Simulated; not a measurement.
# CsAs2: what a guessed cell relaxes into

Aim: relax a trial structure of CsAs2 and see where it ends.

Method: DFT PBE, scalar-relativistic, plane waves, PAW.

2 further runs of the same task are left out: 1 that didn't finish, 1 set aside as unsound or not needed.

### Step 1. The system as given

Symmetry: Fm-3m, No. 225, cubic system. Conventional cell: a = 7.300 Å, b = 7.300 Å, c = 7.300 Å, α = 90.00°, β = 90.00°, γ = 90.00°. Cs (site symmetry m-3m) has 8 As at 3.16 Å as nearest neighbours. Around As (site symmetry -43m) lie 4 Cs at 3.16 Å.

Structure file:

```cif
data_structure
_symmetry_space_group_name_H-M 'Fm-3m'
_symmetry_Int_Tables_number 225
_cell_length_a 7.2998
_cell_length_b 7.2998
_cell_length_c 7.2998
_cell_angle_alpha 90.000
_cell_angle_beta 90.000
_cell_angle_gamma 90.000
_cell_volume 388.99
loop_
_atom_site_label
_atom_site_type_symbol
_atom_site_symmetry_multiplicity
_atom_site_Wyckoff_symbol
_atom_site_fract_x
_atom_site_fract_y
_atom_site_fract_z
_atom_site_occupancy
Cs1 Cs 4 a 0.00000 0.00000 0.00000 1
As1 As 8 c 0.25000 0.75000 0.75000 1
```

The cell is invented: random cell by space group and Wyckoff sites (Fm-3m, No. 225). Lengths come from tabulated atomic sizes and are only a guess.

### Step 2. Probe: one point on a coarse mesh

The input, input.yaml:

```yaml
crystal:
  lattice:
    - [0.0, 3.64992459, 3.64992459]
    - [3.64992459, 0.0, 3.64992459]
    - [3.64992459, 3.64992459, 0.0]
  atoms:
    - { symbol: Cs, position: [0.0, 0.0, 0.0] }
    - { symbol: As, position: [0.25, 0.25, 0.25] }
    - { symbol: As, position: [0.75, 0.75, 0.75] }
basis:
  ecutwfc: 420
kpoints:
  mp_grid: { grid: [4, 4, 4] }
hamiltonian:
  xc: pbe
scf:
  occupations: { method: gaussian, width: 0.1 }
  lower_state_search: "off"
output:
  forces: true
  stress: true
  eigenvalues: true
```

Run with:

```sh
$ dft run input.yaml --threads 1 --pin off --max-ram 2048MiB --backend cpu --events-out ev --progress --plain --runs-dir out
```

The program printed:

```text
[... 31 lines left out ...]
SCF 1 converged in 6 iterations: F = -15379.854207 eV  dr2 = 4.03e-9
SCF converged after 6 iterations
Free energy (F): -15379.854207 eV
Harris-Foulkes:  -15379.854207 eV  (|F-HF|=6.45e-9)
Internal energy: -15379.842041 eV  (E = F + TS)
E sigma→0 (E₀):  -15379.848124 eV
Entropy (-TS):   -0.012167 eV (-4.056 meV/atom)
Fermi energy:    6.548030 eV
--- Per-component energies (eV) ---
  E_band       = -594.888814
  E_kinetic    = 348.136834
  E_local      = -4280.346062  (includes V_loc(G=0)·N_el)
  E_nonlocal   = -1312.018442
  E_hartree    = 2242.777032
  E_xc         = -331.613132
  E_vxc        = -283.367945  (∫ρ·V_xc dr)
  E_paw        = -8734.804233  (= ΣΔE_a)
  E_vpaw       = 447.150108  (= ΣTr[D̂ρ^β])
  E_aug_tail   = 0.000012  (compensation charges beyond the density's cutoff)
  E_ewald      = -3311.974048
  E_smearing   = -0.012167  (= −TS)
  E_closure    = 0.000000  (closes the sum)
  Σ components = -15379.854207   (vs F -15379.854207, Δ=0.00e0)
--- Forces (eV/Å), atoms counted from 1 ---
  atom   1  Cs     0.00000000    -0.00000000     0.00000000
  atom   2  As     0.00000000    -0.00000000     0.00000000
  atom   3  As    -0.00000000    -0.00000000     0.00000000
  max |Σ_I F_I| component: 2.02e-18 eV/Å
--- Stress (GPa, compression-positive) ---
        3.522095      -0.000000      -0.000000
       -0.000000       3.522095      -0.000000
       -0.000000      -0.000000       3.522095
  P = ⅓ Tr σ = 3.5221 GPa (35.221 kbar)
--- Band table (eV; the first three rows and the last of 8) ---
  k-point 0: bands = ["-29.0940", "-29.0940", "-29.0940", "-29.0922", "-29.0922", "-29.0922", "-29.0910", "-29.0910", "-29.0856", "-29.0856", "-14.3263", "-3.9139", "-2.4783", "-1.3961", "-1.3961", "-1.3961", "4.3991", "4.3991", "4.3991", "7.5906", "7.5906", "7.5906", "10.8298", "10.8298"]
  k-point 1: bands = ["-29.0937", "-29.0937", "-29.0937", "-29.0924", "-29.0924", "-29.0924", "-29.0902", "-29.0902", "-29.0864", "-29.0864", "-14.2982", "-4.1679", "-2.9063", "-1.4716", "-1.4716", "-0.8029", "4.7642", "4.7642", "5.3909", "6.7562", "7.0616", "7.0616", "11.8789", "11.8789"]
  k-point 2: bands = ["-29.0932", "-29.0931", "-29.0931", "-29.0930", "-29.0930", "-29.0930", "-29.0883", "-29.0883", "-29.0883", "-29.0883", "-14.2697", "-4.3056", "-3.3787", "-1.5423", "-1.5423", "-0.1095", "5.1188", "5.1188", "6.0536", "6.2093", "6.8002", "6.8002", "11.8972", "11.8972"]
  k-point 7: bands = ["-29.0937", "-29.0935", "-29.0930", "-29.0930", "-29.0926", "-29.0925", "-29.0898", "-29.0898", "-29.0868", "-29.0868", "-14.2509", "-4.0579", "-4.0579", "-1.7737", "-0.5422", "-0.5422", "4.3988", "5.0393", "6.4203", "6.4203", "7.4234", "7.8574", "11.7506", "12.3836"]
```

Run time: 2 s. Hardware: 1 thread of Intel Xeon Platinum 8488C (Sapphire Rapids), shared host; peak memory 0.4 GiB.

Read-out: pressure 3.5 GPa, largest force 0.00 eV/Å, gap on this mesh none (metal). A guess like this is first relaxed loosely on the coarse mesh.

### Step 3. Rough relaxation on the coarse mesh

Edit input.yaml of step 2 so:

```diff
@@ -22 +22,6 @@
   eigenvalues: true
+relax:
+  adjacent_minimum: "off"
+  f_tol: 0.04
+  max_steps: 70
+  cell: { stress_tol: 0.4 }
```

Run with:

```sh
$ dft run input.yaml --threads 1 --pin off --max-ram 2048MiB --backend cpu --events-out ev --progress --plain --runs-dir out
```

The program printed:

```text
Warning: RAYON_NUM_THREADS=1 ignored (pool sized by the plan → 1); use --threads N
Engine: dft, x86_64-unknown-linux-gnu
Pseudopotentials: kind: paw
Pseudopotential: Cs, paw, valence charge 9, recommended cutoff 420 eV (normal), Cs.paw
Pseudopotential: As, paw, valence charge 15, recommended cutoff 420 eV (normal), As.paw
Functional definition: PBE
  parameter kappa = 0.804
  parameter beta = 0.06672455060314922
  exchange = pbe_x(kappa = kappa, mu = beta*pi^2/3)
  correlation = pbe_c(beta = beta)
Crystal: 3 atoms, lattice volume = 97.248 Å³
Basis set: ecut = 420 eV, 1917 PW (Γ), exchange–correlation on 72×72×72 points (8 copies of the dense FFT grid, shifted against one another)
Bands: 24, of which v1, the nominal top of the filled ones, is band 20 counted from 1 (19 counted from 0)
Symmetry: 48 space group operations
Space group: Fm-3m (ITA 225), of the structure as read, at distance tolerance 4.6e-5 Å
k-points: 8 of 64
Non-local potential: Cs, projectors of the file, l = 0: 3, l = 1: 2, l = 2: 2, l = 3: 2
Non-local potential: As, projectors of the file, l = 0: 2, l = 1: 2, l = 2: 3, l = 3: 1
PAW form: soft (Blöchl's): semilocal exchange-correlation on the pseudo side does not see the compensation charge
PAW one-centre angular grid: Cs, 194 points (default); XC on 64 Gauss nodes
PAW one-centre angular grid: As, 590 points (default); XC on 64 Gauss nodes
Initial density: superposition of atomic densities (neutral atoms: chi_scale 0, normalization atom), corrected by the library's trained network
Initial wavefunctions: pseudopotential atomic-orbital guess
Functional: x = pbe(κ = 0.804, μ = 0.2195149727645171), c = pbe(β = 0.06672455060314922)
SCF iter   1: F=—  HF=-15379.856703 eV  |F-HF|=—  |Δ(HF+E_count)|=         —  Δρ=2.08e-3  dr2=7.02e-3  ethr=1.77e-3  ⟨swp⟩=6.6  Hψ=838  notcnv=0
preconditioner: auto → LDOS  [insulator: Δε(μ)=0.159 eV  Ē_g=8.417 eV  σ=0.100 eV  W_gap=0.61  n_scr=14 (ndim 8)  ℏωp=15.5 eV  f_vac=0.066  D(μ)=2.35/eV (n_scr^D=14)  ε∞_Penn≈4.4  β→1.0]
SCF iter   2: F=—  HF=-15379.854216 eV  |F-HF|=—  |Δ(HF+E_count)|=   2.49e-3  Δρ=4.64e-4  dr2=2.84e-4  ethr=1.80e-5  ⟨swp⟩=2.0  Hψ=339  notcnv=0
SCF iter   3: F=—  HF=-15379.854206 eV  |F-HF|=—  |Δ(HF+E_count)|=   9.55e-6  Δρ=1.09e-4  dr2=1.56e-5  ethr=7.28e-7  ⟨swp⟩=2.0  Hψ=264  notcnv=0
SCF iter   4: F=—  HF=-15379.854209 eV  |F-HF|=—  |Δ(HF+E_count)|=   2.28e-6  Δρ=2.63e-5  dr2=9.80e-7  ethr=3.99e-8  ⟨swp⟩=2.0  Hψ=347  notcnv=0
SCF iter   5: F=—  HF=-15379.854207 eV  |F-HF|=—  |Δ(HF+E_count)|=   1.12e-6  Δρ=1.05e-5  dr2=5.92e-8  ethr=2.51e-9  ⟨swp⟩=2.0  Hψ=350  notcnv=0
SCF iter   6: F=-15379.854207 eV  HF=-15379.854207 eV  |F-HF|=6.45e-9  |Δ(HF+E_count)|=   8.03e-8  Δρ=2.30e-6  dr2=4.03e-9  ethr=1.52e-10  ⟨swp⟩=5.8  Hψ=820  notcnv=0
SCF 1 converged in 6 iterations: F = -15379.854207 eV  dr2 = 4.03e-9
relax step   1: F+E_penalty+E_count = -15379.85420748 eV  Δ(F+E_penalty+E_count) = +0.000e0 eV  max|allowed force component| = 7.228e-19 eV/Å  Δτ_max = 0.0000 Å  P = +3.522 GPa  Ω = 97.248 Å³  (6 SCF iters, dr2 threshold 1.00e-7 eV, accepted)
Crystal: 3 atoms, lattice volume = 107.314 Å³
Basis set: ecut = 420 eV, 2085 PW (Γ), exchange–correlation on 72×72×72 points (8 copies of the dense FFT grid, shifted against one another)
Initial density: handed on by an earlier stage of this run
Initial wavefunctions: those handed on with the density
iter 1 solved again at ethr=5.97e-6 eV; its pass at ethr=3.10e-3 eV (dr2=2.33e-3 eV) is discarded
SCF iter   1: F=—  HF=-15379.984780 eV  |F-HF|=—  |Δ(HF+E_count)|=         —  Δρ=1.44e-3  dr2=2.81e-3  ethr=5.97e-6  ⟨swp⟩=2.0  Hψ=1255  notcnv=0
preconditioner: auto → LDOS  [insulator: Δε(μ)=0.152 eV  Ē_g=8.210 eV  σ=0.100 eV  W_gap=0.60  n_scr=14 (ndim 8)  ℏωp=14.8 eV  f_vac=0.089  D(μ)=2.54/eV (n_scr^D=14)  ε∞_Penn≈4.2  β→1.0]
SCF iter   2: F=—  HF=-15379.984191 eV  |F-HF|=—  |Δ(HF+E_count)|=   5.89e-4  Δρ=3.39e-4  dr2=1.17e-4  ethr=5.97e-6  ⟨swp⟩=2.0  Hψ=269  notcnv=0
SCF iter   3: F=—  HF=-15379.984334 eV  |F-HF|=—  |Δ(HF+E_count)|=   1.43e-4  Δρ=9.68e-5  dr2=1.64e-5  ethr=3.00e-7  ⟨swp⟩=2.0  Hψ=350  notcnv=0
SCF iter   4: F=—  HF=-15379.984331 eV  |F-HF|=—  |Δ(HF+E_count)|=   2.60e-6  Δρ=3.49e-5  dr2=8.91e-7  ethr=4.20e-8  ⟨swp⟩=2.0  Hψ=352  notcnv=0
SCF iter   5: F=-15379.984328 eV  HF=-15379.984328 eV  |F-HF|=5.78e-8  |Δ(HF+E_count)|=   3.03e-6  Δρ=5.92e-6  dr2=3.89e-8  ethr=7.69e-10  ⟨swp⟩=7.0  Hψ=969  notcnv=0
SCF 2 converged in 5 iterations: F = -15379.984328 eV  dr2 = 3.89e-8
relax step   2: F+E_penalty+E_count = -15379.98432793 eV  Δ(F+E_penalty+E_count) = -1.301e-1 eV  max|allowed force component| = 3.373e-18 eV/Å  Δτ_max = 0.0000 Å  P = +0.870 GPa  Ω = 107.314 Å³  energy of the carried Pulay correction = -5.705e-4 eV  (5 SCF iters, dr2 threshold 3.00e-7 eV, accepted)
Crystal: 3 atoms, lattice volume = 111.082 Å³
Basis set: ecut = 420 eV, 2109 PW (Γ), exchange–correlation on 72×72×72 points (8 copies of the dense FFT grid, shifted against one another)
iter 1 solved again at ethr=1.02e-6 eV; its pass at ethr=3.10e-3 eV (dr2=3.99e-4 eV) is discarded
SCF iter   1: F=—  HF=-15379.996332 eV  |F-HF|=—  |Δ(HF+E_count)|=         —  Δρ=5.16e-4  dr2=4.52e-4  ethr=1.02e-6  ⟨swp⟩=2.0  Hψ=1240  notcnv=0
preconditioner: auto → LDOS  [insulator: Δε(μ)=0.151 eV  Ē_g=8.147 eV  σ=0.100 eV  W_gap=0.60  n_scr=14 (ndim 8)  ℏωp=14.5 eV  f_vac=0.091  D(μ)=2.64/eV (n_scr^D=14)  ε∞_Penn≈4.2  β→1.0]
SCF iter   2: F=—  HF=-15379.996214 eV  |F-HF|=—  |Δ(HF+E_count)|=   1.18e-4  Δρ=1.31e-4  dr2=2.32e-5  ethr=1.02e-6  ⟨swp⟩=2.0  Hψ=260  notcnv=0
SCF iter   3: F=—  HF=-15379.996233 eV  |F-HF|=—  |Δ(HF+E_count)|=   1.85e-5  Δρ=3.32e-5  dr2=2.20e-6  ethr=5.94e-8  ⟨swp⟩=2.0  Hψ=350  notcnv=0
SCF iter   4: F=—  HF=-15379.996232 eV  |F-HF|=—  |Δ(HF+E_count)|=   1.78e-7  Δρ=1.17e-5  dr2=9.85e-8  ethr=7.69e-10  ⟨swp⟩=7.8  Hψ=1073  notcnv=0
SCF iter   5: F=-15379.996232 eV  HF=-15379.996232 eV  |F-HF|=9.40e-10  |Δ(HF+E_count)|=   4.21e-7  Δρ=1.49e-6  dr2=2.36e-9  ethr=2.53e-10  ⟨swp⟩=4.1  Hψ=713  notcnv=0
SCF 3 converged in 5 iterations: F = -15379.996232 eV  dr2 = 2.36e-9
relax step   3: F+E_penalty+E_count = -15379.99623195 eV  Δ(F+E_penalty+E_count) = -1.190e-2 eV  max|allowed force component| = 3.084e-18 eV/Å  Δτ_max = 0.0000 Å  P = +0.181 GPa  Ω = 111.082 Å³  energy of the carried Pulay correction = -7.699e-4 eV  (5 SCF iters, dr2 threshold 3.00e-7 eV, accepted)
Basis set: ecut = 420 eV, 2109 PW (Γ), exchange–correlation on 80×80×80 points (8 copies of the dense FFT grid, shifted against one another)
Initial wavefunctions: pseudopotential atomic-orbital guess (no wavefunctions were taken with the density)
iter 1 solved again at ethr=3.75e-8 eV; its pass at ethr=3.10e-3 eV (dr2=1.46e-5 eV) is discarded
SCF iter   1: F=—  HF=-15379.997301 eV  |F-HF|=—  |Δ(HF+E_count)|=         —  Δρ=9.53e-5  dr2=9.43e-7  ethr=3.75e-8  ⟨swp⟩=3.0  Hψ=1359  notcnv=0
preconditioner: auto → LDOS  [insulator: Δε(μ)=0.151 eV  Ē_g=8.147 eV  σ=0.100 eV  W_gap=0.61  n_scr=14 (ndim 8)  ℏωp=14.5 eV  f_vac=0.089  D(μ)=2.63/eV (n_scr^D=14)  ε∞_Penn≈4.2  β→1.0]
SCF iter   2: F=—  HF=-15379.997446 eV  |F-HF|=—  |Δ(HF+E_count)|=   1.46e-4  Δρ=1.44e-5  dr2=1.62e-7  ethr=2.42e-9  ⟨swp⟩=2.0  Hψ=352  notcnv=0
SCF iter   3: F=—  HF=-15379.997445 eV  |F-HF|=—  |Δ(HF+E_count)|=   1.42e-6  Δρ=7.07e-6  dr2=1.17e-8  ethr=4.15e-10  ⟨swp⟩=2.0  Hψ=352  notcnv=0
SCF iter   4: F=-15379.997446 eV  HF=-15379.997446 eV  |F-HF|=1.20e-8  |Δ(HF+E_count)|=   5.30e-7  Δρ=1.30e-6  dr2=4.91e-10  ethr=4.92e-12  ⟨swp⟩=6.2  Hψ=858  notcnv=0
SCF 4 converged in 4 iterations: F = -15379.997446 eV  dr2 = 4.91e-10
relax step   4: F+E_penalty+E_count = -15379.99744553 eV  Δ(F+E_penalty+E_count) = -1.214e-3 eV  max|allowed force component| = 2.313e-18 eV/Å  Δτ_max = 0.0000 Å  P = +0.197 GPa  Ω = 111.082 Å³  stress off target by 1.97e-1 GPa  SCF on the basis re-selected at this cell (its energy is not comparable with the rows above)  (4 SCF iters)
basis re-selected at this cell: Δ(F+E_penalty+E_count) = -1.214e-3 eV, ΔP = +0.016 GPa vs the last step (what re-selecting the basis moved, of the pressure what is left beyond the Pulay correction that the steps carried, after the strain that the cell walked since its last selection, with what the two solves' SCF thresholds leave and, on support functions, any second-order correction that the steps lacked; it is no measure of the basis error at this ecutwfc). The dense FFT grid was sized anew with the basis: this SCF ran on 40×40×40 points, the steps before it on 36×36×36, so part of this shift can come from that change (see relax.cell in the input reference). This SCF's stress stands 1.97e-1 GPa from its target on what of the cell is left free (relax.cell.stress_tol is 4.00e-1 GPa) and its largest allowed force component is 2.31e-18 eV/Å (relax.f_tol is 4.00e-2 eV/Å): within both
SCF converged after 4 iterations
Free energy (F): -15379.997446 eV
Harris-Foulkes:  -15379.997446 eV  (|F-HF|=1.20e-8)
Internal energy: -15379.984291 eV  (E = F + TS)
E sigma→0 (E₀):  -15379.990868 eV
Entropy (-TS):   -0.013154 eV (-4.385 meV/atom)
Fermi energy:    5.069822 eV
--- Per-component energies (eV) ---
  E_band       = -646.500258
  E_kinetic    = 344.875784
  E_local      = -4514.089523  (includes V_loc(G=0)·N_el)
  E_nonlocal   = -1312.221810
  E_hartree    = 2334.387388
  E_xc         = -329.723864
  E_vxc        = -280.757445  (∫ρ·V_xc dr)
  E_paw        = -8734.866525  (= ΣΔE_a)
  E_vpaw       = 446.916648  (= ΣTr[D̂ρ^β])
  E_aug_tail   = 0.000015  (compensation charges beyond the density's cutoff)
  E_ewald      = -3168.345757
  E_smearing   = -0.013154  (= −TS)
  E_closure    = 0.000000  (closes the sum)
  Σ components = -15379.997446   (vs F -15379.997446, Δ=0.00e0)
--- Forces (eV/Å), atoms counted from 1 ---
  atom   1  Cs    -0.00000000     0.00000000    -0.00000000
  atom   2  As     0.00000000     0.00000000     0.00000000
  atom   3  As    -0.00000000    -0.00000000    -0.00000000
  max |Σ_I F_I| component: 8.67e-19 eV/Å
--- Stress (GPa, compression-positive) ---
        0.196702      -0.000000      -0.000000
       -0.000000       0.196702       0.000000
       -0.000000      -0.000000       0.196702
  P = ⅓ Tr σ = 0.1967 GPa (1.967 kbar)
--- Band table (eV; the first three rows and the last of 8) ---
  k-point 0: bands = ["-30.4661", "-30.4661", "-30.4661", "-30.4651", "-30.4651", "-30.4651", "-30.4632", "-30.4632", "-30.4602", "-30.4602", "-15.6348", "-5.0956", "-3.9629", "-2.6618", "-2.6618", "-2.6618", "3.3629", "3.3629", "3.3629", "6.0020", "6.0020", "6.0020", "9.6017", "9.6017"]
  k-point 1: bands = ["-30.4659", "-30.4659", "-30.4659", "-30.4653", "-30.4653", "-30.4653", "-30.4628", "-30.4628", "-30.4607", "-30.4607", "-15.6207", "-5.2263", "-4.2543", "-2.7096", "-2.7096", "-2.2690", "3.6674", "3.6674", "4.1069", "5.2206", "5.5646", "5.5646", "10.4102", "10.4102"]
  k-point 2: bands = ["-30.4657", "-30.4656", "-30.4656", "-30.4656", "-30.4656", "-30.4655", "-30.4617", "-30.4617", "-30.4617", "-30.4617", "-15.6065", "-5.2576", "-4.6335", "-2.7554", "-2.7554", "-1.7949", "4.0038", "4.0038", "4.5831", "4.7652", "5.2445", "5.2445", "10.5340", "10.5340"]
  k-point 7: bands = ["-30.4659", "-30.4658", "-30.4656", "-30.4656", "-30.4653", "-30.4653", "-30.4626", "-30.4626", "-30.4609", "-30.4609", "-15.5971", "-5.0801", "-5.0801", "-2.9006", "-2.0855", "-2.0855", "3.2392", "3.7563", "4.9445", "4.9445", "5.8991", "6.2219", "10.2047", "10.9114"]
--- Relaxed structure (3 steps of the walk, 3 accepted, 1 SCFs on fresh bases) ---
  F+E_penalty+E_count = -15379.99744553 eV   max|allowed force component| = 2.313e-18 eV/Å   (the final SCF, on the basis selected at the relaxed cell)
  cell:  # Å, volume = 111.0823 Å³
    - [-2.0381488131582358e-34, 3.8153839412424864, 3.8153839412424864]
    - [3.8153839412424864, -8.34367170386653e-34, 3.8153839412424864]
    - [3.8153839412424864, 3.8153839412424864, 2.3566095652142108e-34]
  atoms:
    - { symbol: Cs, position: [-1.4045819524724836e-34, 1.1091456702795104e-34, -2.8467232462470176e-35] }
    - { symbol: As, position: [0.24999999999999997, 0.24999999999999997, 0.24999999999999997] }
    - { symbol: As, position: [0.75, 0.75, 0.75] }
```

It took 6 s on 1 thread of Intel Xeon Platinum 8488C (Sapphire Rapids), shared host; peak memory 0.44 GiB.

Relaxation path:

```csv
step,E - E(step 1) (eV/cell),largest force component (eV/Å),pressure (GPa),volume (Å³)
1,0.0000,0.0000,3.52,97.25
2,-0.1301,0.0000,0.87,107.31
3,-0.1420,0.0000,0.18,111.08
4,-0.1432,0.0000,0.20,111.08
```

Step 1 is the start. Step 4 repeats the geometry before it on a plane-wave basis chosen anew for that cell, so its energy need not be comparable with the rows above.

Lengths and angles in the start's conventional setting:

|  | before | after | change |
| --- | --- | --- | --- |
| a (Å) | 7.300 | 7.631 | +4.5 % |
| b (Å) | 7.300 | 7.631 | +4.5 % |
| c (Å) | 7.300 | 7.631 | +4.5 % |
| volume (Å³/atom) | 32.42 | 37.03 | +14.2 % |
| shortest distance (Å) | 3.161 | 3.304 | +4.5 % |
| space group (0.01 Å) | Fm-3m | Fm-3m | same |

The run keeps the 48 symmetry operations of the start, so it could not have lowered the symmetry.

[end of part 1 of 2]
